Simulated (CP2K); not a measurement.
# InPH4O (SMILES O[PH][InH2]) at PBE/DZVP-MOLOPT-SR-GTH (core potential)

Aim: the energy change on altering one bond length of InPH4O at PBE/DZVP-MOLOPT-SR-GTH (core potential), from 2 runs. 

The calculation is run with CP2K 2026.2.

## 1. The system as given

The species is InPH4O (7 atoms), meant as a singlet with charge 0. SMILES: `O[PH][InH2]`. The shape is that of a PBE0-D4/def2-TZVP optimisation. This is one conformer, not always the lowest.

Bond lengths: O1–P2 1.670 Å, P2–In3 2.503 Å, O1–H4 0.960 Å, P2–H5 1.430 Å, In3–H6 1.723 Å, In3–H7 1.728 Å. Angles: O1–P2–In3 100.9°, O1–P2–H5 100.1°, In3–P2–H5 92.3°, P2–O1–H4 109.0°, P2–In3–H6 120.5°, P2–In3–H7 117.4°, H6–In3–H7 122.0°.

## 2. A single-point energy at PBE/DZVP-MOLOPT-SR-GTH (core potential)

File qs.inp:

```
&GLOBAL
  PROJECT_NAME qs
  RUN_TYPE ENERGY
  PRINT_LEVEL MEDIUM
&END GLOBAL

&FORCE_EVAL
  METHOD QS
  &DFT
    BASIS_SET_FILE_NAME BASIS_MOLOPT
    POTENTIAL_FILE_NAME GTH_POTENTIALS
    ! Quickstep
    &QS
      METHOD GPW
      EPS_DEFAULT 1.0E-10
    &END QS
    ! real-space grids
    &MGRID
      CUTOFF 400
      REL_CUTOFF 50
      NGRIDS 4
    &END MGRID
    &POISSON
      PERIODIC NONE
      POISSON_SOLVER MULTIPOLE
    &END POISSON
    ! SCF settings
    &SCF
      SCF_GUESS ATOMIC
      EPS_SCF 1.0E-06
      MAX_SCF 150
      ADDED_MOS 3
      &DIAGONALIZATION
        ALGORITHM STANDARD
      &END DIAGONALIZATION
      &MIXING
        METHOD BROYDEN_MIXING
        ALPHA 0.3
        NBUFFER 8
      &END MIXING
    &END SCF
    ! exchange and correlation
    &XC
      &XC_FUNCTIONAL PBE
      &END XC_FUNCTIONAL
    &END XC
    ! extra output
    &PRINT
      &MOMENTS
        PERIODIC F
        REFERENCE COM
        MAX_MOMENT 1
      &END MOMENTS
      &MO ON
        ENERGIES T
        OCCUPATION_NUMBERS T
        NDIGITS 6
        &EACH
          QS_SCF 0
        &END EACH
        ADD_LAST NUMERIC
      &END MO
      &HIRSHFELD OFF
      &END HIRSHFELD
    &END PRINT
  &END DFT
  &SUBSYS
    &CELL
      ABC 12.5 10.3 9.5
      PERIODIC NONE
    &END CELL
    &COORD
      O      4.267600     5.346350     4.537950
      P      5.489300     4.829450     3.523250
      In     7.509000     5.565350     4.804650
      H      3.477800     5.511250     4.016850
      H      5.628400     3.477350     3.966550
      H      7.390300     6.822650     5.976750
      H      9.022200     4.843750     4.385250
    &END COORD
    &KIND O
      BASIS_SET DZVP-MOLOPT-SR-GTH-q6
      POTENTIAL GTH-PBE-q6
    &END KIND
    &KIND P
      BASIS_SET DZVP-MOLOPT-SR-GTH-q5
      POTENTIAL GTH-PBE-q5
    &END KIND
    &KIND In
      BASIS_SET DZVP-MOLOPT-SR-GTH-q13
      POTENTIAL GTH-PBE-q13
    &END KIND
    &KIND H
      BASIS_SET DZVP-MOLOPT-SR-GTH-q1
      POTENTIAL GTH-PBE-q1
    &END KIND
  &END SUBSYS
&END FORCE_EVAL
```

Command:

```
OMP_NUM_THREADS=1 cp2k.psmp qs.inp > qs.out
```

The log of the run:

```text
CP2K| version string:                                       CP2K version 2026.2
[...]
 GLOBAL| Method name                                                        CP2K
[...]
 GLOBAL| Run type                                                         ENERGY
[...]
 DFT| Spin restricted Kohn-Sham (RKS) calculation                            RKS
 DFT| Multiplicity                                                             1
[...]
 DFT| Charge                                                                   0
[...]
 FUNCTIONAL| PBE:
 QS| Method:                                                                 GPW
[...]
 QS| Density cutoff [a.u.]:                                                200.0
[...]
 QS| Relative density cutoff [a.u.]:                                        25.0
[...]
                             - Atoms:                                          7
[...]
                             - Spherical basis functions:                     71
[...]
 Number of electrons:                                                         28
[...]
     1 NoMix/Diag. 0.30E+00    1.3     0.96070319       -80.7469419427 -8.07E+01
[...]
    21 Broy./Diag. 0.30E+00    1.7     0.00000077       -81.2105925679 -8.65E-07
  *** SCF run converged in    21 steps ***
[...]
  Overlap energy of the core charge distribution:               0.00000012329646
  Self energy of the core charge distribution:               -153.51994367450985
  Core Hamiltonian energy:                                     45.53898280390452
  Hartree energy:                                              40.75821703145733
  Exchange-correlation energy:                                -13.98784885207470
  Total energy:                                               -81.21059256792623
[...]
                     Mulliken Population Analysis
 #  Atom  Element  Kind  Atomic population                           Net charge
       1     O        1          6.342407                             -0.342407
       2     P        2          4.948844                              0.051156
       3     In       3         13.115177                             -0.115177
       4     H        4          0.848717                              0.151283
       5     H        4          0.945485                              0.054515
       6     H        4          0.898400                              0.101600
       7     H        4          0.900969                              0.099031
 # Total charge                             28.000000                  0.000000
[...]
  Dipole moment [Debye]
    X= -0.4979135E+00 Y= -0.1105556E+00 Z= -0.3758385E+00  Total=      0.6335574
 ENERGY| Total FORCE_EVAL ( QS ) energy [hartree]            -81.210592567926227
[...]
```

Wall time 35 s (1 thread of Arm Neoverse V2, shared host); peak memory 1.7 GiB.

## 3. The distorted shape

File molecule.xyz:

```xyz
7

O     -1.725990     0.122157     0.157391
P     -0.504290    -0.394743    -0.857309
In     1.515410     0.341157     0.424091
H     -2.634300     0.311800    -0.441900
H     -0.365190    -1.746843    -0.414009
H      1.396710     1.598457     1.596191
H      3.028610    -0.380443     0.004691
```

File qs.inp:

```
&GLOBAL
 PROJECT qs
 RUN_TYPE ENERGY
 PRINT_LEVEL MEDIUM
&END GLOBAL

&FORCE_EVAL
 METHOD QS
 &DFT
  BASIS_SET_FILE_NAME BASIS_MOLOPT
  POTENTIAL_FILE_NAME GTH_POTENTIALS
  &QS
   METHOD GPW
   EPS_DEFAULT 1.0E-10
  &END QS
  &MGRID
   CUTOFF 400
   REL_CUTOFF 50
   NGRIDS 4
  &END MGRID
  &POISSON
   PERIODIC NONE
   POISSON_SOLVER MULTIPOLE
  &END POISSON
  &SCF
   SCF_GUESS ATOMIC
   EPS_SCF 1.0E-06
   MAX_SCF 150
   ADDED_MOS 5
   &DIAGONALIZATION
    ALGORITHM STANDARD
   &END DIAGONALIZATION
   &MIXING
    METHOD BROYDEN_MIXING
    ALPHA 0.3
    NBUFFER 8
   &END MIXING
  &END SCF
  &XC
   &XC_FUNCTIONAL PBE
   &END XC_FUNCTIONAL
  &END XC
  &PRINT
   &MOMENTS
    PERIODIC F
    REFERENCE COM
    MAX_MOMENT 1
   &END MOMENTS
   &MO ON
    ENERGIES T
    OCCUPATION_NUMBERS T
    NDIGITS 6
    &EACH
     QS_SCF 0
    &END EACH
    ADD_LAST NUMERIC
   &END MO
   &HIRSHFELD OFF
   &END HIRSHFELD
  &END PRINT
 &END DFT
 &SUBSYS
  &CELL
   ABC 12.7 10.3 9.5
   PERIODIC NONE
  &END CELL
  &TOPOLOGY
   COORD_FILE_NAME molecule.xyz
   COORD_FILE_FORMAT XYZ
   &CENTER_COORDINATES
   &END CENTER_COORDINATES
  &END TOPOLOGY
  &KIND O
   BASIS_SET DZVP-MOLOPT-SR-GTH-q6
   POTENTIAL GTH-PBE-q6
  &END KIND
  &KIND P
   BASIS_SET DZVP-MOLOPT-SR-GTH-q5
   POTENTIAL GTH-PBE-q5
  &END KIND
  &KIND In
   BASIS_SET DZVP-MOLOPT-SR-GTH-q13
   POTENTIAL GTH-PBE-q13
  &END KIND
  &KIND H
   BASIS_SET DZVP-MOLOPT-SR-GTH-q1
   POTENTIAL GTH-PBE-q1
  &END KIND
 &END SUBSYS
&END FORCE_EVAL
```

Command:

```
OMP_NUM_THREADS=1 cp2k.psmp -i qs.inp > qs.out 2>&1
```

The log of the run:

```text
CP2K| version string:                                       CP2K version 2026.2
[...]
 GLOBAL| Method name                                                        CP2K
[...]
 GLOBAL| Run type                                                         ENERGY
[...]
 DFT| Spin restricted Kohn-Sham (RKS) calculation                            RKS
 DFT| Multiplicity                                                             1
[...]
 DFT| Charge                                                                   0
[...]
 FUNCTIONAL| PBE:
 QS| Method:                                                                 GPW
[...]
 QS| Density cutoff [a.u.]:                                                200.0
[...]
 QS| Relative density cutoff [a.u.]:                                        25.0
[...]
                             - Atoms:                                          7
[...]
                             - Spherical basis functions:                     71
[...]
 Number of electrons:                                                         28
[...]
     1 NoMix/Diag. 0.30E+00    1.3     0.95901540       -80.6984402171 -8.07E+01
[...]
    21 Broy./Diag. 0.30E+00    1.7     0.00000056       -81.1989288560 -3.18E-06
  *** SCF run converged in    21 steps ***
[...]
  Overlap energy of the core charge distribution:               0.00000009306283
  Self energy of the core charge distribution:               -153.51994367450985
  Core Hamiltonian energy:                                     45.34588423066459
  Hartree energy:                                              40.90574513851023
  Exchange-correlation energy:                                -13.93061464373834
  Total energy:                                               -81.19892885601055
[...]
                     Mulliken Population Analysis
 #  Atom  Element  Kind  Atomic population                           Net charge
       1     O        1          6.412132                             -0.412132
       2     P        2          4.940929                              0.059071
       3     In       3         13.123299                             -0.123299
       4     H        4          0.777992                              0.222008
       5     H        4          0.946268                              0.053732
       6     H        4          0.898610                              0.101390
       7     H        4          0.900769                              0.099231
 # Total charge                             28.000000                 -0.000000
[...]
  Dipole moment [Debye]
    X= -0.7233458E+00 Y= -0.7104727E-01 Z= -0.4571128E+00  Total=      0.8586204
 ENERGY| Total FORCE_EVAL ( QS ) energy [hartree]            -81.198928856010554
[...]
```

Run time: 35 s. Hardware: 1 thread of Arm Neoverse V2, shared host; peak memory 1.7 GiB.

## 4. Summary of results

Level: PBE/DZVP-MOLOPT-SR-GTH (core potential).

| quantity | value |
| --- | --- |
| first shape: total energy | -81.21059 Eh |
| first shape: dipole moment | 0.63 D |
| first shape: HOMO energy | -5.39 eV |
| first shape: LUMO energy | -2.41 eV |
| first shape: HOMO–LUMO gap | 2.99 eV |
| distorted shape: total energy | -81.19893 Eh |
| distorted shape: dipole moment | 0.86 D |
| distorted shape: HOMO energy | -5.34 eV |
| distorted shape: LUMO energy | -2.39 eV |
| distorted shape: HOMO–LUMO gap | 2.95 eV |
| energy change with the O1–H4 bond stretched from 0.960 to 1.105 Å | 0.317 eV |

What this shows: With the O1–H4 bond stretched from 0.960 to 1.105 Å the energy rises by 0.32 eV (7.3 kcal/mol). The first shape isn't relaxed at this level, so the change isn't measured from a minimum.
